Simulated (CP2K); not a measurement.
# C3H9NSi (SMILES CC1CN[SiH2]1), step by step

We compute a geometry optimisation (MNDO), then the harmonic vibrations, then a transition-state search of C3H9NSi. 

The calculation is run with CP2K 2026.2.

4 further runs of the same task are left out: 3 that didn't finish, 1 set aside as unsound or not needed.

## Step 1: The molecule

The species is C3H9NSi (14 atoms), meant as a singlet with charge 0. As SMILES, `CC1CN[SiH2]1`. All atoms were displaced at random from a relaxed shape. The run starts from this shape.

Bond lengths: C1–C2 1.579 Å, C2–C3 1.591 Å, C3–N4 1.389 Å, C2–Si5 1.904 Å, N4–Si5 1.774 Å, C1–H6 1.124 Å, C1–H7 1.106 Å, C1–H8 1.132 Å, C2–H9 0.960 Å, C3–H10 1.123 Å, C3–H11 1.074 Å, N4–H12 0.941 Å, Si5–H13 1.446 Å, Si5–H14 1.427 Å. Some angles: C1–C2–C3 108.7°, C1–C2–Si5 118.3°, C3–C2–Si5 85.4°, C2–C3–N4 100.5°, C3–N4–Si5 96.9°, C2–Si5–N4 77.1°, C1–C2–H9 110.9°, C3–C2–H9 112.1°, Si5–C2–H9 118.3°, C2–C1–H6 112.9°.

## Step 2: A structure relaxation at MNDO (run 1)

Input file job.inp:

```
&FORCE_EVAL
  METHOD QUICKSTEP
  &DFT
    CHARGE 0
    MULTIPLICITY 1
    &QS
      METHOD MNDO
      EPS_DEFAULT 1.0E-10
      &SE
        &COULOMB
          CUTOFF [angstrom] 50
          RC_RANGE [angstrom] 0
        &END COULOMB
        &EXCHANGE
          CUTOFF [angstrom] 50
          RC_RANGE [angstrom] 0
        &END EXCHANGE
      &END SE
    &END QS
    # no periodic images
    &POISSON
      PERIODIC NONE
      POISSON_SOLVER ANALYTIC
    &END POISSON
    # SCF settings
    &SCF
      SCF_GUESS ATOMIC
      EPS_SCF 1.0E-07
      MAX_SCF 100
      ADDED_MOS 4
      &DIAGONALIZATION
        ALGORITHM STANDARD
      &END DIAGONALIZATION
      &MIXING
        METHOD DIRECT_P_MIXING
        ALPHA 0.4
      &END MIXING
    &END SCF
    &PRINT
      &MOMENTS
        PERIODIC F
        REFERENCE COM
        MAX_MOMENT 1
      &END MOMENTS
      &MULLIKEN OFF
      &END MULLIKEN
      &HIRSHFELD OFF
      &END HIRSHFELD
    &END PRINT
  &END DFT
  &SUBSYS
    # box in angstrom
    &CELL
      ABC [angstrom] 12.2 12.9 12.2
      PERIODIC NONE
    &END CELL
    &COORD
      C      4.992000     8.054870     5.738217
      C      5.288750     6.693927     6.481908
      C      6.766650     6.744949     7.068817
      N      7.341584     5.671465     6.400296
      Si     5.912314     5.220336     5.450303
      H      4.848440     8.916242     6.445249
      H      5.774498     8.246604     4.980407
      H      4.010798     7.910715     5.193214
      H      4.634876     6.526752     7.164112
      H      6.780800     6.568374     8.177651
      H      7.300556     7.666838     6.936356
      H      8.189202     5.282367     6.528339
      H      5.993260     5.431241     4.022349
      H      5.265868     3.983758     5.748325
    &END COORD
  &END SUBSYS
&END FORCE_EVAL
# ionic moves
&MOTION
  &GEO_OPT
    OPTIMIZER LBFGS
    MAX_ITER 100
    MAX_FORCE 1.0E-04
    RMS_FORCE 6.7E-05
  &END GEO_OPT
  # extra output
  &PRINT
    &TRAJECTORY
      &EACH
        GEO_OPT 1
      &END EACH
    &END TRAJECTORY
    &FORCES ON
      &EACH
        GEO_OPT 1
      &END EACH
    &END FORCES
    &RESTART OFF
    &END RESTART
    &RESTART_HISTORY OFF
    &END RESTART_HISTORY
  &END PRINT
&END MOTION
&GLOBAL
  PROJECT_NAME job
  RUN_TYPE GEO_OPT
  PRINT_LEVEL LOW
&END GLOBAL
```

Run with:

```sh
OMP_NUM_THREADS=1 cp2k.psmp -i job.inp > job.out 2>&1
```

The log of the run:

```text
CP2K| version string:                                       CP2K version 2026.2
[...]
 GLOBAL| Method name                                                        CP2K
[...]
 GLOBAL| Run type                                                        GEO_OPT
[...]
                             - Atoms:                                         14
[...]
                             - Spherical basis functions:                     29
[...]
 Number of electrons:                                                         30
[...]
     1 P_Mix/Diag. 0.40E+00    0.0     0.80758006       -20.6006869031 -2.06E+01
[...]
  *** SCF run converged in    18 steps ***
[...]
 ENERGY| Total FORCE_EVAL ( QS ) energy [hartree]            -29.627656474472573
[...]
 OPT| Step number                                                              1
[...]
 OPT| Total energy [hartree]                                      -29.6599125117
[...]
 OPT| Step number                                                             62
[...]
 OPT| Total energy [hartree]                                      -29.6671560319
[...]
 OPT| Step number                                                             63
[...]
 OPT| Total energy [hartree]                                      -29.6671562871
[...]
 ***                    GEOMETRY OPTIMIZATION COMPLETED                      ***
[...]
     8 DIIS/Diag.  0.56E-07    0.0     0.00000006       -29.6671562871 -3.69E-13
  *** SCF run converged in     8 steps ***
  Core-core repulsion energy [eV]:                           2320.75786582035698
  Core Hamiltonian energy [eV]:                             -1223.49528709821493
  Two-electron integral energy [eV]:                        -3809.09391276675888
  Electronic energy [eV]:                                   -3128.04224348159460
  Total energy [eV]:                                         -807.28437766123750
  Atomic reference energy [eV]:                               806.22998425659046
  Heat of formation [kcal/mol]:                               -24.31489146796796
[...]
 SE_DIPOLE| Moment [Debye]          0.66802113       1.03280604       0.10040221
 SE_DIPOLE| Derivative [a.u.]       0.00000000       0.00000000       0.00000000
 ENERGY| Total FORCE_EVAL ( QS ) energy [hartree]            -29.667156287118814
[...]
```

Wall time 3 s (1 thread of Arm Neoverse N1, shared host); peak memory 0.14 GiB.

Steps, from the record of the run:

```
step  energy from the first frame kept (eV)  largest force (eV/Å)
   1                                 0.0000                1.3649
   4                                -0.1551                1.3488
   7                                -0.1755                0.2284
  10                                -0.1848                0.1103
  13                                -0.1891                0.1790
  16                                -0.1906                0.0754
  19                                -0.1911                0.0320
  22                                -0.1917                0.0621
  25                                -0.1921                0.1315
  28                                -0.1925                0.0324
  31                                -0.1931                0.0357
  34                                -0.1938                0.0497
  37                                -0.1942                0.0433
  40                                -0.1948                0.0566
  43                                -0.1953                0.0670
  46                                -0.1956                0.0236
  49                                -0.1963                0.0819
  52                                -0.1968                0.0292
  55                                -0.1970                0.0140
  58                                -0.1971                0.0216
  61                                -0.1971                0.0101
  64                                -0.1971                0.0059
```

After the run. Bond lengths: C1–C2 1.516 Å, C2–C3 1.566 Å, C3–N4 1.454 Å, C2–Si5 1.835 Å, N4–Si5 1.728 Å, C1–H6 1.110 Å, C1–H7 1.110 Å, C1–H8 1.111 Å, C2–H9 1.111 Å, C3–H10 1.116 Å, C3–H11 1.115 Å, N4–H12 0.986 Å, Si5–H13 1.377 Å, Si5–H14 1.378 Å. Some angles: C1–C2–C3 117.3°, C1–C2–Si5 121.0°, C3–C2–Si5 87.9°, C2–C3–N4 97.3°, C3–N4–Si5 95.7°, C2–Si5–N4 79.0°, C1–C2–H9 107.5°, C3–C2–H9 109.6°, Si5–C2–H9 112.5°, C2–C1–H6 111.8°.

## Step 3: The harmonic vibrations at MNDO (run 2)

Input file job.inp:

```
&GLOBAL
   PROJECT job
   RUN_TYPE VIBRATIONAL_ANALYSIS
   PRINT_LEVEL LOW
&END GLOBAL

&FORCE_EVAL
   METHOD QUICKSTEP
   &DFT
      CHARGE 0
      MULTIPLICITY 1
      &QS
         METHOD MNDO
         EPS_DEFAULT 1.0E-10
         &SE
            &COULOMB
               CUTOFF [angstrom] 50
               RC_RANGE [angstrom] 0
            &END COULOMB
            &EXCHANGE
               CUTOFF [angstrom] 50
               RC_RANGE [angstrom] 0
            &END EXCHANGE
         &END SE
      &END QS
      &POISSON
         PERIODIC NONE
         POISSON_SOLVER ANALYTIC
      &END POISSON
      &SCF
         SCF_GUESS ATOMIC
         EPS_SCF 1.0E-08
         MAX_SCF 100
         ADDED_MOS 4
         &DIAGONALIZATION
            ALGORITHM STANDARD
         &END DIAGONALIZATION
         &MIXING
            METHOD DIRECT_P_MIXING
            ALPHA 0.4
         &END MIXING
      &END SCF
      &PRINT
         &MOMENTS
            PERIODIC F
            REFERENCE COM
            MAX_MOMENT 1
         &END MOMENTS
         &MULLIKEN OFF
         &END MULLIKEN
         &HIRSHFELD OFF
         &END HIRSHFELD
      &END PRINT
   &END DFT
   &SUBSYS
      &CELL
         ABC [angstrom] 12.1 12.8 12.1
         PERIODIC NONE
      &END CELL
      &COORD
         C      4.966988     7.945813     5.663502
         C      5.419455     6.669662     6.344883
         C      6.841740     6.671388     6.999482
         N      7.391918     5.553770     6.250274
         Si     5.947857     5.211674     5.364663
         H      4.855881     8.781724     6.385438
         H      5.672723     8.279208     4.874718
         H      3.977967     7.793624     5.180584
         H      4.657650     6.412614     7.111540
         H      6.802529     6.505640     8.102601
         H      7.421900     7.611092     6.848088
         H      8.122033     5.022400     6.645728
         H      6.067918     5.317880     3.997398
         H      5.325382     4.018276     5.661734
      &END COORD
   &END SUBSYS
&END FORCE_EVAL

&VIBRATIONAL_ANALYSIS
   DX 0.01
   INTENSITIES T
   NPROC_REP 1
   &PRINT
      &PROGRAM_RUN_INFO ON
      &END PROGRAM_RUN_INFO
   &END PRINT
&END VIBRATIONAL_ANALYSIS
```

Run with:

```sh
OMP_NUM_THREADS=1 cp2k.psmp -i job.inp > job.out 2>&1
```

The log of the run:

```text
CP2K| version string:                                       CP2K version 2026.2
[...]
 GLOBAL| Method name                                                        CP2K
[...]
 GLOBAL| Run type                                           VIBRATIONAL_ANALYSIS
[...]
                             - Atoms:                                         14
[...]
                             - Spherical basis functions:                     29
[...]
  Dipole moment [Debye]
    X=    0.00216644 Y=    0.01481281 Z=    0.00065217     Total=     0.01498459
 VIB| REPLICA Nr.    1- Energy and Forces for particle:    4  coordinate: Z - DZ
[...]
 VIB|Frequency (cm^-1)  1.5435514781E+02    1.6175636880E+02    2.4726059726E+02
 VIB|IR int (KM/Mole)   2.6193451780E-01    3.6377151178E-01    1.4448352976E+02
[...]
 VIB|Frequency (cm^-1)  3.2494089433E+03    3.2518910053E+03    3.2682053840E+03
 VIB|IR int (KM/Mole)   1.9339336480E+01    1.9588333630E+01    2.1723455248E+01
[...]
 VIB|Frequency (cm^-1)  3.2740704069E+03    3.3344543689E+03    3.7026719255E+03
 VIB|IR int (KM/Mole)   3.2588942650E+01    1.6119462714E+01    3.4749471566E+01
[...]
```

Wall time 5.1 s (1 thread of Arm Neoverse N1, shared host); peak memory 0.14 GiB.

## Step 4: A transition-state search at MNDO (run 3)

Input file job.inp:

```
&FORCE_EVAL
  METHOD QUICKSTEP
  &DFT
    &QS
      METHOD MNDO
      EPS_DEFAULT 1.0E-10
      &SE
        &COULOMB
          CUTOFF [angstrom] 50
          RC_RANGE [angstrom] 0
        &END COULOMB
        &EXCHANGE
          CUTOFF [angstrom] 50
          RC_RANGE [angstrom] 0
        &END EXCHANGE
      &END SE
    &END QS
    &POISSON
      PERIODIC NONE
      POISSON_SOLVER ANALYTIC
    &END POISSON
    &SCF
      SCF_GUESS ATOMIC
      EPS_SCF 1.0E-08
      MAX_SCF 100
      ADDED_MOS 4
      &DIAGONALIZATION
        ALGORITHM STANDARD
      &END DIAGONALIZATION
      &MIXING
        METHOD DIRECT_P_MIXING
        ALPHA 0.4
      &END MIXING
    &END SCF
    &PRINT
      &MOMENTS
        PERIODIC F
        REFERENCE COM
        MAX_MOMENT 1
      &END MOMENTS
      &MULLIKEN OFF
      &END MULLIKEN
      &HIRSHFELD OFF
      &END HIRSHFELD
    &END PRINT
  &END DFT
  &SUBSYS
    &CELL
      ABC 12 12.7 12.1
      PERIODIC NONE
    &END CELL
    &COORD
      C      4.803115     7.949439     5.628154
      C      5.200204     6.674149     6.350394
      C      6.617240     6.657193     7.015238
      N      7.198883     5.619427     6.169350
      Si     5.713999     5.209263     5.374501
      H      4.307960     8.694078     6.396895
      H      5.741336     8.470178     5.127070
      H      4.009702     7.699791     4.774736
      H      4.416923     6.449925     7.104691
      H      6.568693     6.383877     8.103065
      H      7.175913     7.625163     6.964249
      H      7.990298     5.117943     6.492760
      H      5.746903     5.275270     3.996935
      H      5.145903     4.005921     5.748038
    &END COORD
  &END SUBSYS
&END FORCE_EVAL

&MOTION
  &GEO_OPT
    TYPE TRANSITION_STATE
    OPTIMIZER CG
    MAX_ITER 60
    MAX_FORCE 6.0E-4
    RMS_FORCE 4.0E-4
    &CG
      &LINE_SEARCH
        TYPE 2PNT
        &2PNT
          MAX_ALLOWED_STEP 0.15
          LINMIN_GRAD_ONLY T
        &END 2PNT
      &END LINE_SEARCH
    &END CG
    &TRANSITION_STATE
      METHOD DIMER
      &DIMER
        DR [angstrom] 0.01
        INTERPOLATE_GRADIENT T
        ANGLE_TOLERANCE [deg] 5.0
        &ROT_OPT
          OPTIMIZER CG
          MAX_ITER 10
          &CG
            &LINE_SEARCH
              TYPE 2PNT
              &2PNT
                MAX_ALLOWED_STEP 0.15
              &END 2PNT
            &END LINE_SEARCH
          &END CG
        &END ROT_OPT
        &DIMER_VECTOR
            0.05871  -0.00634  -0.02804
           -0.01051  -0.00526   0.02304
           -0.01707  -0.02862   0.03584
            0.02226   0.07120  -0.08501
           -0.02877  -0.01389   0.02845
           -0.42135  -0.12043   0.03047
            0.34932   0.22784   0.33159
            0.30322  -0.12816  -0.49116
           -0.03736   0.03577   0.00759
           -0.02874  -0.16308   0.01673
           -0.04393   0.00672   0.16135
            0.09888   0.10856  -0.17506
           -0.13772  -0.06413   0.01557
            0.03920  -0.02632   0.12403
        &END DIMER_VECTOR
      &END DIMER
    &END TRANSITION_STATE
  &END GEO_OPT
  &PRINT
    &TRAJECTORY
      &EACH
        GEO_OPT 1
      &END EACH
    &END TRAJECTORY
    &FORCES ON
      &EACH
        GEO_OPT 1
      &END EACH
    &END FORCES
    &RESTART OFF
    &END RESTART
    &RESTART_HISTORY OFF
    &END RESTART_HISTORY
  &END PRINT
&END MOTION

&GLOBAL
  PROJECT job
  RUN_TYPE GEO_OPT
  PRINT_LEVEL LOW
&END GLOBAL
```

Run with:

```sh
OMP_NUM_THREADS=1 cp2k.psmp -i job.inp > job.out 2>&1
```

The log of the run:

```text
CP2K| version string:                                       CP2K version 2026.2
 CP2K| Input file name                                                   job.inp

[... 87 lines left out ...]
  Step     Update method      Time    Convergence         Total energy    Change
[... 451 lines left out ...]
 OPT| RMS step size is converged                                              NO
[... 410 lines left out ...]
  *** SCF run converged in    22 steps ***
[... 369 lines left out ...]
 SE_DIPOLE| Derivative [a.u.]       0.00000000       0.00000000       0.00000000
[... 492 lines left out ...]
  Total energy [eV]:                                         -803.11133122779904
[... 429 lines left out ...]
  Step     Update method      Time    Convergence         Total energy    Change
[... 417 lines left out ...]
 write_final_structure: Done!
[... 22 lines left out ...]
 -------------------------------------------------------------------------------
```

It took 18 s on 1 thread of Arm Neoverse N1, shared host; peak memory 0.14 GiB.

The iterations ended before the threshold was met.

## Step 5: Results

| quantity | value |
| --- | --- |
| run 1, MNDO: total energy at the end | -29.66716 Eh |
| run 1, MNDO: dipole moment | 1.23 D |
| run 1, MNDO: heat of formation | -24.3 kcal/mol |
| run 2, MNDO: lowest harmonic wavenumber | 154 cm⁻¹ |
| run 2, MNDO: highest harmonic wavenumber | 3703 cm⁻¹ |
| run 2, MNDO: zero-point energy | 321.6 kJ/mol |
| run 3, MNDO | no result (not converged) |

The optimisation (run 1, MNDO) took 63 steps. All 36 modes (run 2, MNDO) are real, so the shape is a minimum at this level. 1 of the 3 runs did not end normally.
